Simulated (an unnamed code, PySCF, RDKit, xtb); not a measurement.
# Solving SiH3I, step by step, part 2 of 2

Only the formula SiH3I is given. Aim: find the structure of lowest free energy at 298.15 K, then its properties.

xtb, the unnamed code and PySCF; isolated molecules. The steps go on from the part before.

### Step 13. Frequencies after a tight-binding relaxation (GFN2-xTB)

File start.xyz:

```xyz
5
c015
I      1.451778     0.271834     1.750317
Si    -0.227827     0.806146    -0.004351
H     -0.324416    -0.350213    -0.920813
H     -1.526017     1.056677     0.657724
H      0.228102     2.010634    -0.730807
```

Run with:

```
$ xtb start.xyz --gfn 2 --ohess tight
```

Output (excerpt; [...] marks lines left out):

```text
* xtb version 6.7.1
[...]
          :  # basis functions                  23          :
[...]
          :  # electrons                        14          :
[...]
          :  Hamiltonian                  GFN2-xTB          :
[...]
          :  net charge                          0          :
          :  unpaired electrons                  0          :
[...]
   *** convergence criteria satisfied after 13 iterations ***
[...]
   *** GEOMETRY OPTIMIZATION CONVERGED AFTER 8 ITERATIONS ***
[...]
   *** convergence criteria satisfied after 3 iterations ***
[...]
         ::                     SUMMARY                     ::
         :::::::::::::::::::::::::::::::::::::::::::::::::::::
         :: total energy              -7.118396614984 Eh    ::
         :: gradient norm              0.000046036653 Eh/a0 ::
         :: HOMO-LUMO gap              5.205543750785 eV    ::
         ::.................................................::
         :: SCC energy                -7.157562226810 Eh    ::
         :: -> isotropic ES            0.015817935223 Eh    ::
         :: -> anisotropic ES         -0.002369019804 Eh    ::
         :: -> anisotropic XC         -0.004596909246 Eh    ::
         :: -> dispersion             -0.002812468811 Eh    ::
         :: repulsion energy           0.039165611825 Eh    ::
         :: add. restraining           0.000000000000 Eh    ::
         :: total charge              -0.000000000000 e     ::
         :::::::::::::::::::::::::::::::::::::::::::::::::::::
[...]
         7        2.0000           -0.4166267             -11.3370 (HOMO)
         8                         -0.2253266              -6.1314 (LUMO)
[...]
     #   Z          covCN         q      C6AA      α(0)
     1  53 I        0.864    -0.201   386.776    33.950
     2  14 Si       3.627     0.484    98.154    19.008
     3   1 H        0.921    -0.094     5.365     3.623
Molecule has the following symmetry elements: (C3) 3*(sigma)
It seems to be the C3v point group
     4   1 H        0.921    -0.094     5.365     3.623
     5   1 H        0.921    -0.094     5.365     3.623
[...]
          | TOTAL ENERGY               -7.118396614985 Eh   |
          | TOTAL ENTHALPY             -7.088799395576 Eh   |
          | TOTAL FREE ENERGY          -7.119690055643 Eh   |
          | GRADIENT NORM               0.000046031122 Eh/α |
[...]
```

### Step 14. Electronic excitations (TD-PBE0/def2-SVPD)

An in-house driver calls PySCF's response routines at TD-PBE0/def2-SVPD; it has no typed input.

Output:

```text
coarse grid: 21856 points
cycle   1  E = -586.9569958357  dE = -2.972e+01  |g| = 3.071e+00  |ddm| = 9.771e+00
cycle   2  E = -581.8248399234  dE =  5.132e+00  |g| = 3.604e+00  |ddm| = 4.722e+01
cycle   3  E = -587.9598986493  dE = -6.135e+00  |g| = 1.299e+00  |ddm| = 4.660e+01
cycle   4  E = -588.7926752449  dE = -8.328e-01  |g| = 2.452e-01  |ddm| = 2.744e+00
cycle   5  E = -588.8093027038  dE = -1.663e-02  |g| = 1.544e-01  |ddm| = 6.115e-01
cycle   6  E = -588.8181554154  dE = -8.853e-03  |g| = 2.120e-02  |ddm| = 2.409e-01
cycle   7  E = -588.8183436711  dE = -1.883e-04  |g| = 4.007e-03  |ddm| = 5.185e-02
cycle   8  E = -588.8183489544  dE = -5.283e-06  |g| = 9.295e-04  |ddm| = 7.898e-03
final grid: 42088 points
cycle   9  E = -588.8183402916  dE = -3.976e-08  |g| = 9.404e-04  |ddm| = 3.305e-03
cycle  10  E = -588.8183402375  dE =  5.407e-08  |g| = 1.033e-03  |ddm| = 3.238e-03
cycle  11  E = -588.8183406455  dE = -4.080e-07  |g| = 8.640e-05  |ddm| = 1.715e-03
cycle  12  E = -588.8183406484  dE = -2.926e-09  |g| = 6.106e-06  |ddm| = 1.370e-04
cycle  13  E = -588.8183406485  dE = -1.819e-11  |g| = 5.911e-07  |ddm| = 1.125e-05
converged SCF energy = -588.8183406485

Static polarisability (au): isotropic 64.947, principal 56.478 56.478 81.886

Singlet excitations
state   eV       nm        f      main configurations
  1   5.2221    237.4   0.00912   H->L 0.54, H-1->L 0.45
  2   5.2222    237.4   0.00912   H-1->L 0.54, H->L 0.45
  3   6.8123    182.0   0.03589   H-1->L+1 0.84, H->L+1 0.15
  4   6.8124    182.0   0.03589   H->L+1 0.84, H-1->L+1 0.15
  5   7.0640    175.5   0.00000   H->L+3 0.44, H-1->L+2 0.44
  6   7.1597    173.2   0.00126   H-1->L+2 0.26, H->L+3 0.26, H-1->L+3 0.23
  7   7.1598    173.2   0.00127   H-1->L+3 0.26, H->L+2 0.26, H-1->L+2 0.23
  8   7.1836    172.6   0.00053   H->L+2 0.33, H-1->L+3 0.33, H-2->L 0.26

Triplet excitations (Tamm-Dancoff, eV): 4.7757 4.7757 6.2488
```

The roots found:

```csv
excited state,energy (eV),strength
1,5.222,0.0091
2,5.222,0.0091
3,6.812,0.0359
4,6.812,0.0359
5,7.064,0.0000
6,7.160,0.0013
7,7.160,0.0013
8,7.184,0.0005
```

### Step 15. The cation at the same geometry (PBE0/def2-TZVPD)

File input.yaml:

```yaml
crystal:
  periodic: [false, false, false]
  atoms:
    - {symbol: I, position_ang: [1.451778, 0.271834, 1.750317]}
    - {symbol: Si, position_ang: [-0.227827, 0.806146, -0.004351]}
    - {symbol: H, position_ang: [-0.324416, -0.350213, -0.920813]}
    - {symbol: H, position_ang: [-1.526017, 1.056677, 0.657724]}
    - {symbol: H, position_ang: [0.228102, 2.010634, -0.730807]}
basis:
  gaussian:
    orbitals: def2-TZVPD
total_charge: 1
magnetization:
  spin_polarized: true
  initial_magnetization: 1
hamiltonian:
  xc: {name: PBE0}
```

Run with:

```
$ dft run input.yaml --threads 2 --pin off --max-ram 4350MiB --events-out events.jsonl --progress --plain --runs-dir runs
```

Output (excerpt; [...] marks lines left out):

```text
Warning: RAYON_NUM_THREADS=2 ignored (pool sized by the plan → 2); use --threads N
Functional definition: PBE0
  name "PBE0"
[...]
908 factors; their error is unknown
[...]
mean field -16015.64277282 eV, -588.5640161087 hartree, gradient 3.6e-6 eV, S^2 0.754251; 4 other end points of the search recorded, 0 dependent functions left out
reference -16015.64280022 eV, -588.5640171156 hartree; 21, 20 occupied and 108, 109 virtual orbitals, 908 factors
Total energy: -16015.64280022 eV, -588.5640171156 hartree
```

Run time: 47 s. Hardware: 2 threads of Intel Xeon Platinum 8488C (Sapphire Rapids), shared host; peak memory 0.43 GiB.

Difference from the parent: 9.92 eV.

### Step 16. The anion at the same geometry (PBE0/def2-TZVPD)

input.yaml, as its differences from that of step 15:

```diff
@@ -11,3 +11,3 @@
     orbitals: def2-TZVPD
-total_charge: 1
+total_charge: -1
 magnetization:
@@ -16,2 +16,4 @@
 hamiltonian:
-  xc: {name: PBE0}
+  xc: pbe0
+scf:
+  lower_state_search: off
```

Run with:

```
$ dft run input.yaml --threads 2 --pin off --max-ram 4350MiB --events-out events.jsonl --progress --plain --runs-dir runs
```

Output (excerpt; [...] marks lines left out):

```text
Warning: RAYON_NUM_THREADS=2 ignored (pool sized by the plan → 2); use --threads N
Functional definition: PBE0
  name "PBE0"
[...]
908 factors; their error is unknown
[...]
mean field -16025.26380980 eV, -588.9175826962 hartree, gradient 7.9e-6 eV, S^2 0.752274; 0 other end points of the search recorded, 0 dependent functions left out
reference -16025.26384799 eV, -588.9175840998 hartree; 22, 21 occupied and 107, 108 virtual orbitals, 908 factors
Total energy: -16025.26384799 eV, -588.9175840998 hartree
Checks for a lower state left out: stability, starts, cluster_reference, orbital_swaps, neighbouring_geometries, increment
```

Wall time 1.5 s (2 threads of Intel Xeon Platinum 8488C (Sapphire Rapids), shared host).

Parent less the species with the added electron: -0.30 eV. The extra electron isn't bound at this geometry, so the number measures the basis, not the molecule.

### Step 17. The triplet at the same geometry (PBE0/def2-TZVPD)

input.yaml, as its differences from that of step 16:

```diff
@@ -11,9 +11,6 @@
     orbitals: def2-TZVPD
-total_charge: -1
 magnetization:
   spin_polarized: true
-  initial_magnetization: 1
+  initial_magnetization: 2
 hamiltonian:
-  xc: pbe0
-scf:
-  lower_state_search: off
+  xc: {name: PBE0}
```

Run with:

```
$ dft run input.yaml --threads 2 --pin off --max-ram 4350MiB --events-out events.jsonl --progress --plain --runs-dir runs
```

Output (excerpt; [...] marks lines left out):

```text
Warning: RAYON_NUM_THREADS=2 ignored (pool sized by the plan → 2); use --threads N
Functional definition: PBE0
  name "PBE0"
[...]
908 factors; their error is unknown
[...]
mean field -16020.57900313 eV, -588.7454192266 hartree, gradient 1.9e-6 eV, S^2 2.005275; 8 other end points of the search recorded, 0 dependent functions left out
reference -16020.57906405 eV, -588.7454214654 hartree; 22, 20 occupied and 107, 109 virtual orbitals, 908 factors
Total energy: -16020.57906405 eV, -588.7454214654 hartree
```

Run time: 46 s. Hardware: 2 threads of Intel Xeon Platinum 8488C (Sapphire Rapids), shared host; peak memory 0.44 GiB.

It lies 4.98 eV above the singlet.

### Step 18. Stability of the closed-shell solution (PBE0/def2-SVP)

File calc.py:

```python
from pyscf import gto, dft

system = gto.M(
    atom='''
I      1.451778     0.271834     1.750317
Si    -0.227827     0.806146    -0.004351
H     -0.324416    -0.350213    -0.920813
H     -1.526017     1.056677     0.657724
H      0.228102     2.010634    -0.730807
''',
    spin=0,
    verbose=3,
    ecp={'I': 'def2-svp'},
    charge=0,
    basis='def2-svp',
    max_memory=3100,
)

mf = dft.RKS(system, xc='pbe0')
mf = mf.density_fit(auxbasis='def2-universal-jkfit')
mf.grids.level = 3
mf.max_cycle = 100
mf.kernel()
if not mf.converged:
    mf = mf.newton().run(mf.mo_coeff, mf.mo_occ)

etot = mf.e_tot
print(f'total energy: {etot:.8f} hartree')
mo_i, mo_e, stable_i, stable_e = mf.stability(internal=True, external=True, return_status=True)
print('stable: internal', stable_i, 'external', stable_e)
```

Run with:

```
$ OMP_NUM_THREADS=2 python calc.py
```

Output:

```text
converged SCF energy = -588.814500377365
total energy: -588.81450038 hartree
<class 'pyscf.df.df_jk.DFRKS'> wavefunction is stable in the internal stability analysis
<class 'pyscf.df.df_jk.DFRKS'> wavefunction is stable in the real -> complex stability analysis
<class 'pyscf.df.df_jk.DFRKS'> wavefunction is stable in the RHF/RKS -> UHF/UKS stability analysis
stable: internal True external True
```

### Step 19. What came out

The summary covers parts 1 to 2.

| quantity | value |
| --- | --- |
| lowest structure found | [SiH3]I, singlet, C3v |
| next finalist | [SiH2][IH] ‡, singlet, 59.7 kcal/mol higher in G |
| share at equilibrium, among the finalists | 100.0 % |
| funnel | 17 starts, 7 minima at GFN2-xTB, 8 screening runs, 3 relaxed, 2 ranked |
| harmonic wavenumbers, lowest and highest (B3LYP-D3(BJ)/6-311G**) | 345 and 2271 cm⁻¹ |
| rotational constants, same geometry | 2.827, 0.1029 cm⁻¹ |
| dipole moment (PBE0/def2-TZVPD) | 1.33 D |
| HOMO energy (PBE0/def2-TZVPD) | -7.70 eV |
| LUMO energy (PBE0/def2-TZVPD) | -1.10 eV |
| HOMO–LUMO gap (PBE0/def2-TZVPD) | 6.60 eV |
| lowest excitation (TD-PBE0/def2-SVPD) | 5.22 eV (f = 0.009) |
| lowest triplet excitation, same level, Tamm-Dancoff | 4.78 eV |
| vertical ionisation energy | 9.92 eV |
| vertical electron affinity | -0.30 eV (unbound: the value depends on the basis) |
| vertical triplet less singlet | +4.98 eV |

What this shows: `[SiH3]I` comes out lowest. The margin of 59.7 kcal/mol over the next finalist is beyond the usual error of the last level; it says nothing of structures that weren't ranked. GFN2-xTB, HF/STO-3G, r2SCAN-D4/def2-SVP, B3LYP-D3(BJ)/6-311G**, HF/def2-TZVPP and MP2/def2-TZVPP already put its bonding pattern lowest among the structures in one piece. Spin-orbit coupling, which matters for elements this heavy, is left out. The search is not exhaustive (a finite list of starts, one conformer a finalist), so a lower isomer can't be ruled out. The lowest isomer need not be the one that is made and kept in a bottle, which depends on barriers.

‡ marks the bonded skeleton alone, with all bonds drawn single: no Lewis structure was assigned that passes a check against the bond lengths.
